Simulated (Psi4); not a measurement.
# PBE0/def2-SVP run of C2H3ClSi (SMILES ClC1=C[SiH2]1)

What is the energy change on altering one bond length of C2H3ClSi at PBE0/def2-SVP? 

The calculation is run with Psi4 1.11.

## Step 1: The system as given

C2H3ClSi: 7 atoms, total charge 0, spin state singlet. As SMILES, `ClC1=C[SiH2]1`. The coordinates come from a PBE0-D4/def2-TZVP relaxation.

Bond lengths: Cl1–C2 1.700 Å, C2–C3 1.327 Å, C2–Si4 1.804 Å, C3–Si4 1.819 Å, C3–H5 1.082 Å, Si4–H6 1.482 Å, Si4–H7 1.482 Å. Some angles: Cl1–C2–C3 135.8°, Cl1–C2–Si4 155.1°, C3–C2–Si4 69.2°, C2–C3–Si4 67.9°, C2–Si4–C3 43.0°, C2–C3–H5 137.0°, Si4–C3–H5 155.1°, C2–Si4–H6 121.6°, C2–Si4–H7 121.6°, C3–Si4–H6 121.6°.

## Step 2: The energy at PBE0/def2-SVP

input.in

```
memory 1.6 GB

molecule {
  Cl
  C 1 1.700178
  C 2 1.326522 1 135.75685
  Si 2 1.803695 3 69.15107 1 -179.99348
  H 3 1.081908 2 137.03582 1 -0.01735
  H 4 1.482168 2 121.61847 3 -104.00628
  H 4 1.482195 6 111.42705 2 154.5628
  units angstrom
  symmetry c1
  no_reorient
  no_com
}

set globals {
  reference rks
  puream true
  e_convergence 1e-09
  d_convergence 1e-08
  scf_type pk
  dft_radial_points 99
  dft_spherical_points 590
}

E, wfn = energy("pbe0/def2-SVP", return_wfn=True)
oeprop(wfn, "LOWDIN_CHARGES", "MULLIKEN_CHARGES", "QUADRUPOLE")
```

Started as:

```
$ psi4 -n 1 input.in input.out
```

input.out, shortened:

```text
[...]
  Running in c1 symmetry.
[...]
  Nuclear repulsion =  179.922319628829285
[...]
  Multiplicity = 1
[...]
  Nalpha       = 23
  Nbeta        = 23
[...]
    Number of basis functions: 79
[...]
   @RKS iter   1:  -826.72078370387203    1.36858e-01   8.30871e-03 DIIS/ADIIS
[...]
   @RKS iter  11:  -826.96837668921728   -8.41283e-12   9.98818e-09 DIIS
[...]
    Orbital Energies [Eh]
    ---------------------
    Doubly Occupied:
       1A   -101.691094     2A    -66.258418     3A    -10.294206
       4A    -10.253306     5A     -9.543069     6A     -7.284361
       7A     -7.274984     8A     -7.273861     9A     -5.350598
      10A     -3.688480    11A     -3.688132    12A     -3.686441
      13A     -0.903892    14A     -0.811218    15A     -0.566049
      16A     -0.536920    17A     -0.486409    18A     -0.410914
      19A     -0.400976    20A     -0.363371    21A     -0.320059
      22A     -0.286159    23A     -0.284560
[...]
  @RKS Final Energy:  -826.96837668921728
   => Energetics <=
    Nuclear Repulsion Energy =            179.9223196288292854
    One-Electron Energy =               -1497.9211337513172566
    Two-Electron Energy =                 536.9460090239942929
    DFT Exchange-Correlation Energy =     -45.9155715907234949
    Empirical Dispersion Energy =           0.0000000000000000
    VV10 Nonlocal Energy =                  0.0000000000000000
    Total Energy =                       -826.9683766892172798
[...]
 Multipole Moments:
 ------------------------------------------------------------------------------------
     Multipole            Electronic (a.u.)      Nuclear  (a.u.)        Total (a.u.)
 ------------------------------------------------------------------------------------
 L = 1.  Multiply by 2.5417464519 to convert [e a0] to [Debye]
 Dipole X            :         -0.0002229            0.0002061           -0.0000168
 Dipole Y            :         -0.5287190            0.4612308           -0.0674882
 Dipole Z            :         -6.1627264            6.6119646            0.4492381
 Magnitude           :                                                    0.4542792
 L = 2.  Multiply by 1.3450342976 to convert [e a0^2] to [Debye ang]
 Quadrupole XX       :        -39.5609112           10.7110947          -28.8498165
 Quadrupole XY       :         -0.0085916            0.0090094            0.0004178
[...]
  Mulliken Charges: (a.u.)
   Center  Symbol    Alpha    Beta     Spin     Total
       1    CL     8.54459  8.54459  0.00000 -0.08917
       2     C     3.01866  3.01866  0.00000 -0.03733
       3     C     3.09009  3.09009  0.00000 -0.18018
       4    SI     6.80825  6.80825  0.00000  0.38350
       5     H     0.47527  0.47527  0.00000  0.04946
       6     H     0.53157  0.53157  0.00000 -0.06314
       7     H     0.53157  0.53157  0.00000 -0.06314
   Total alpha = 23.00000, Total beta = 23.00000, Total charge =  0.00000
  Lowdin Charges: (a.u.)
[...]
```

Run time: 12 s. Hardware: 1 thread of Intel Xeon Platinum 8488C (Sapphire Rapids), shared host; peak memory 1 GiB.

## Step 3: The distorted shape: energy and forces at PBE0/def2-SVP

input.in

```
memory 1.6 GB

molecule mol {
  0 1
  Cl    -1.881732    -2.018271     0.004396
  C     -1.070532    -0.544871    -0.243904
  C      0.124268    -0.054971     0.059596
  Si    -0.898432     1.146629    -0.846004
  H      1.727500    -0.673800     0.975600
  H     -1.550332     2.286329    -0.158304
  H     -0.664732     1.441229    -2.279704
  symmetry c1
  no_reorient
  no_com
}

set basis def2-SVP
set puream true
set e_convergence 1e-09
set d_convergence 1e-08
set scf_type pk
set dft_radial_points 99
set dft_spherical_points 590

energy_value = gradient('pbe0')
print_variables()
```

Started as:

```
$ psi4 -i input.in -o input.out -n 1
```

input.out, shortened:

```text
[...]
  Running in c1 symmetry.
[...]
  Nuclear repulsion =  177.189739206301880
[...]
  Multiplicity = 1
[...]
  Nalpha       = 23
  Nbeta        = 23
[...]
    Number of basis functions: 79
[...]
   @RKS iter   1:  -826.51173592716680    1.44903e-01   8.88610e-03 DIIS/ADIIS
[...]
   @RKS iter  12:  -826.83904135943146   -6.70752e-12   7.68834e-09 DIIS
[...]
  @RKS Final Energy:  -826.83904135943146
   => Energetics <=
    Nuclear Repulsion Energy =            177.1897392063018799
    One-Electron Energy =               -1492.0986560035098591
    Two-Electron Energy =                 533.8556830749132587
    DFT Exchange-Correlation Energy =     -45.7858076371367986
    Empirical Dispersion Energy =           0.0000000000000000
    VV10 Nonlocal Energy =                  0.0000000000000000
    Total Energy =                       -826.8390413594314623
[...]
 Multipole Moments:
 ------------------------------------------------------------------------------------
     Multipole            Electronic (a.u.)      Nuclear  (a.u.)        Total (a.u.)
 ------------------------------------------------------------------------------------
 L = 1.  Multiply by 2.5417464519 to convert [e a0] to [Debye]
 Dipole X            :         95.7592043          -95.8707952           -0.1115909
 Dipole Y            :         36.0012426          -35.5326999            0.4685427
 Dipole Z            :         26.8608797          -27.0940995           -0.2332198
 Magnitude           :                                                    0.5351414
[...]
  -Total Gradient:
     Atom            X                  Y                   Z
    ------   -----------------  -----------------  -----------------
       1        0.004496845228    -0.000494868877     0.002070164996
       2       -0.009610869735     0.025299464094    -0.014078427745
       3       -0.055504510028     0.016668574787    -0.029828583724
       4       -0.004672486084    -0.016690487784     0.004706494377
       5        0.063052987767    -0.022158742977     0.035159357938
       6        0.001815561069    -0.001977108593    -0.000682254125
       7        0.000422571429    -0.000641762744     0.002651274211
[...]
```

It took 16 s on 1 thread of Intel Xeon Platinum 8488C (Sapphire Rapids), shared host; peak memory 0.99 GiB.

## Step 4: Outcome

At PBE0/def2-SVP:

| quantity | value |
| --- | --- |
| first shape: total energy | -826.96838 Eh |
| first shape: dipole moment | 1.15 D |
| first shape: HOMO energy | -7.74 eV |
| first shape: LUMO energy | -0.20 eV |
| first shape: HOMO–LUMO gap | 7.55 eV |
| distorted shape: total energy | -826.83904 Eh |
| distorted shape: dipole moment | 1.36 D |
| distorted shape: HOMO energy | -7.53 eV |
| distorted shape: LUMO energy | -2.51 eV |
| distorted shape: HOMO–LUMO gap | 5.03 eV |
| distorted shape: largest force on an atom | 3.883 eV/Å |
| energy change with the C3–H5 bond stretched from 1.082 to 1.947 Å | 3.519 eV |

**Reading.** With the C3–H5 bond stretched from 1.082 to 1.947 Å the energy rises by 3.52 eV (340 kJ/mol). The first shape isn't relaxed at this level, so the change isn't measured from a minimum. A restricted reference can't describe the breaking bond well at this length.
